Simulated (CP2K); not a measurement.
# PM6 run of AlHBrO (SMILES [OH][Al][Br])

Aim: the energy difference between two shapes of AlHBrO at PM6, from 2 runs. 

The results are computed with CP2K 2026.2.

4 further runs of the same task are left out: 4 set aside as unsound or not needed.

### 1 Starting point

The species is AlHBrO (4 atoms), meant as a doublet with charge 0. SMILES: `[OH][Al][Br]`. The shape is that of a PBE0-D4/def2-TZVP optimisation.

Bond lengths: O1–Al2 1.695 Å, Al2–Br3 2.270 Å, O1–H4 0.957 Å. Angles: O1–Al2–Br3 116.9°, Al2–O1–H4 123.5°.

### 2 Energy and gradient at PM6

The input, molecule.xyz:

```xyz
4

O     -0.417900     0.558200    -0.729100
Al    -0.100700    -0.215000     0.745000
Br     1.740900    -1.539700     0.836000
H     -1.166700     1.136400    -0.872200
```

The input, gas.inp:

```
&force_eval
    method QUICKSTEP
    &dft
        charge 0
        multiplicity 2
        lsd T
        &qs
            method PM6
            eps_default 1.0E-10
            &se
                &coulomb
                    cutoff [angstrom] 50
                    rc_range [angstrom] 0
                &end coulomb
                &exchange
                    cutoff [angstrom] 50
                    rc_range [angstrom] 0
                &end exchange
            &end se
        &end qs
        &poisson
            periodic NONE
            poisson_solver ANALYTIC
        &end poisson
        &scf
            scf_guess ATOMIC
            eps_scf 1.0E-06
            max_scf 80
            added_mos 8
            &diagonalization
                algorithm STANDARD
            &end diagonalization
            &mixing
                method DIRECT_P_MIXING
                alpha 0.4
            &end mixing
        &end scf
        # extra output
        &print
            &moments
                periodic F
                reference COM
                max_moment 1
            &end moments
            &mo ON
                energies T
                occupation_numbers T
                ndigits 6
                &each
                    qs_scf 0
                &end each
                add_last NUMERIC
            &end mo
            &hirshfeld OFF
            &end hirshfeld
        &end print
    &end dft
    &subsys
        # vacuum box
        &cell
            abc [angstrom] 12.9 12.7 11.7
            periodic NONE
        &end cell
        &topology
            coord_file_name molecule.xyz
            coord_file_format XYZ
            &center_coordinates
            &end center_coordinates
        &end topology
    &end subsys
    # extra output
    &print
        &forces ON
        &end forces
    &end print
&end force_eval

&global
    project gas
    run_type ENERGY_FORCE
    print_level MEDIUM
&end global
```

Launch:

```console
$ OMP_NUM_THREADS=1 cp2k.psmp gas.inp > gas.out
```

Output:

```text
CP2K| version string:                                       CP2K version 2026.2
[...]
 GLOBAL| Method name                                                        CP2K
[...]
 GLOBAL| Run type                                                   ENERGY_FORCE
[...]
                             - Atoms:                                          4
[...]
                             - Spherical basis functions:                     23
[...]
 Number of electrons:                                                          9
[...]
     1 P_Mix/Diag. 0.40E+00    0.0     0.53803091       -18.8648547349 -1.89E+01
[...]
    18 DIIS/Diag.  0.83E-07    0.0     0.00000024       -21.5194975046 -1.19E-11
  *** SCF run converged in    18 steps ***
  Core-core repulsion energy [eV]:                            486.15515434787960
  Core Hamiltonian energy [eV]:                              -967.33020295307153
  Two-electron integral energy [eV]:                         -208.80051678706269
  Electronic energy [eV]:                                   -1071.73046134660285
  Total energy [eV]:                                         -585.57530699872336
  Atomic reference energy [eV]:                               582.84575528821119
  Heat of formation [kcal/mol]:                               -62.94496276702587
[...]
 SE_DIPOLE| Moment [Debye]          2.90152763      -1.65238189      -1.01956079
 SE_DIPOLE| Derivative [a.u.]       0.00000000       0.00000000       0.00000000
 ENERGY| Total FORCE_EVAL ( QS ) energy [hartree]            -21.519497504631314
 FORCES| Atomic forces [hartree/bohr]
 FORCES|   Atom     x               y               z               |f|
 FORCES|      1  4.65929125E-03  6.07965856E-03 -2.50046687E-02   2.61515716E-02
 FORCES|      2  6.11433747E-03 -1.11658924E-02  1.84100539E-02   2.23828587E-02
 FORCES|      3 -5.15157391E-03  3.50103726E-03  2.93463198E-04   6.23555100E-03
 FORCES|      4 -5.62205481E-03  1.58519662E-03  6.30115156E-03   8.59213940E-03
 FORCES| Sum     5.55111512E-17  5.55111512E-17 -4.16333634E-17
 FORCES| Total atomic force                                       8.88611995E-17
[...]
```

Wall time 0.88 s (1 thread of Intel Xeon 6975P-C (Granite Rapids), shared host); peak memory 0.19 GiB.

### 3 The distorted shape at the same level

The input, molecule.xyz:

```xyz
4

O     -0.409485     0.669403    -0.727431
Al    -0.150673    -0.237133     0.696968
Br     1.900129    -1.519665     0.791909
H     -1.218233     1.106390    -0.947847
```

The input, qs.inp:

```
&FORCE_EVAL
  METHOD QS
  &DFT
    MULTIPLICITY 2
    UKS T
    &QS
      METHOD PM6
      EPS_DEFAULT 1.0E-10
      &SE
        &COULOMB
          CUTOFF [angstrom] 50
          RC_RANGE [angstrom] 0
        &END COULOMB
        &EXCHANGE
          CUTOFF [angstrom] 50
          RC_RANGE [angstrom] 0
        &END EXCHANGE
      &END SE
    &END QS
    &POISSON
      PERIODIC NONE
      POISSON_SOLVER ANALYTIC
    &END POISSON
    &SCF
      SCF_GUESS ATOMIC
      EPS_SCF 1.0E-06
      MAX_SCF 80
      ADDED_MOS 8
      &DIAGONALIZATION
        ALGORITHM STANDARD
      &END DIAGONALIZATION
      &MIXING
        METHOD DIRECT_P_MIXING
        ALPHA 0.4
      &END MIXING
    &END SCF
    &PRINT
      &MOMENTS
        PERIODIC F
        REFERENCE COM
        MAX_MOMENT 1
      &END MOMENTS
      &MO ON
        ENERGIES T
        OCCUPATION_NUMBERS T
        NDIGITS 6
        &EACH
          QS_SCF 0
        &END EACH
        ADD_LAST NUMERIC
      &END MO
      &HIRSHFELD OFF
      &END HIRSHFELD
    &END PRINT
  &END DFT
  &SUBSYS
    &CELL
      ABC 13.1 12.6 11.7
      PERIODIC NONE
    &END CELL
    &TOPOLOGY
      COORD_FILE_NAME molecule.xyz
      COORD_FILE_FORMAT XYZ
      &CENTER_COORDINATES
      &END CENTER_COORDINATES
    &END TOPOLOGY
  &END SUBSYS
  &PRINT
    &FORCES ON
    &END FORCES
  &END PRINT
&END FORCE_EVAL

&GLOBAL
  PROJECT qs
  RUN_TYPE ENERGY_FORCE
  PRINT_LEVEL MEDIUM
&END GLOBAL
```

Launch:

```console
$ OMP_NUM_THREADS=1 cp2k.psmp -i qs.inp > qs.out 2>&1
```

Output:

```text
CP2K| version string:                                       CP2K version 2026.2
[...]
 GLOBAL| Method name                                                        CP2K
[...]
 GLOBAL| Run type                                                   ENERGY_FORCE
[...]
                             - Atoms:                                          4
[...]
                             - Spherical basis functions:                     23
[...]
 Number of electrons:                                                          9
[...]
     1 P_Mix/Diag. 0.40E+00    0.0     0.55880805       -18.9346222221 -1.89E+01
[...]
    20 DIIS/Diag.  0.10E-06    0.0     0.00000036       -21.5120996848 -2.16E-12
  *** SCF run converged in    20 steps ***
  Core-core repulsion energy [eV]:                            474.69666370404019
  Core Hamiltonian energy [eV]:                              -966.43625593350509
  Two-electron integral energy [eV]:                         -187.26881970725910
  Electronic energy [eV]:                                   -1060.07066578713466
  Total energy [eV]:                                         -585.37400208309452
  Atomic reference energy [eV]:                               582.84575528821119
  Heat of formation [kcal/mol]:                               -58.30276076356964
[...]
 SE_DIPOLE| Moment [Debye]          4.03934713      -1.68470589      -0.82199632
 SE_DIPOLE| Derivative [a.u.]       0.00000000       0.00000000       0.00000000
 ENERGY| Total FORCE_EVAL ( QS ) energy [hartree]            -21.512099684781671
 FORCES| Atomic forces [hartree/bohr]
 FORCES|   Atom     x               y               z               |f|
 FORCES|      1  1.18786102E-02  3.98007947E-04 -1.00492233E-02   1.55642757E-02
 FORCES|      2  3.14066320E-02 -2.27293680E-02  4.98708579E-03   3.90879998E-02
 FORCES|      3 -3.38940530E-02  2.10252562E-02 -6.05378812E-04   3.98902834E-02
 FORCES|      4 -9.39118917E-03  1.30610380E-03  5.66751637E-03   1.10463154E-02
 FORCES| Sum    -1.66533454E-16 -2.77555756E-17 -8.32667268E-17
 FORCES| Total atomic force                                       1.88247473E-16
[...]
```

Run time: 0.95 s. Hardware: 1 thread of Intel Xeon 6975P-C (Granite Rapids), shared host; peak memory 0.19 GiB.

### 4 What came out

At PM6:

```
                                                  quantity           value
                                 first shape: total energy    -21.51950 Eh
                                first shape: dipole moment          3.49 D
           first shape: HOMO energy (highest over α and β)        -8.30 eV
            first shape: LUMO energy (lowest over α and β)        -1.19 eV
    first shape: heat of formation at this unrelaxed shape  -62.9 kcal/mol
                     first shape: largest force on an atom      1.345 eV/Å
                             distorted shape: total energy    -21.51210 Eh
                            distorted shape: dipole moment          4.45 D
       distorted shape: HOMO energy (highest over α and β)        -8.72 eV
        distorted shape: LUMO energy (lowest over α and β)        -1.78 eV
distorted shape: heat of formation at this unrelaxed shape  -58.3 kcal/mol
                 distorted shape: largest force on an atom      2.051 eV/Å
                    energy change with the atoms displaced        0.201 eV
```

**Reading.** With the atoms displaced the energy rises by 0.20 eV (19.4 kJ/mol). The first shape isn't relaxed at this level, so the change isn't measured from a minimum. The largest force (first shape) is 1.34 eV/Å: the shape isn't a stationary point for this species at this level.
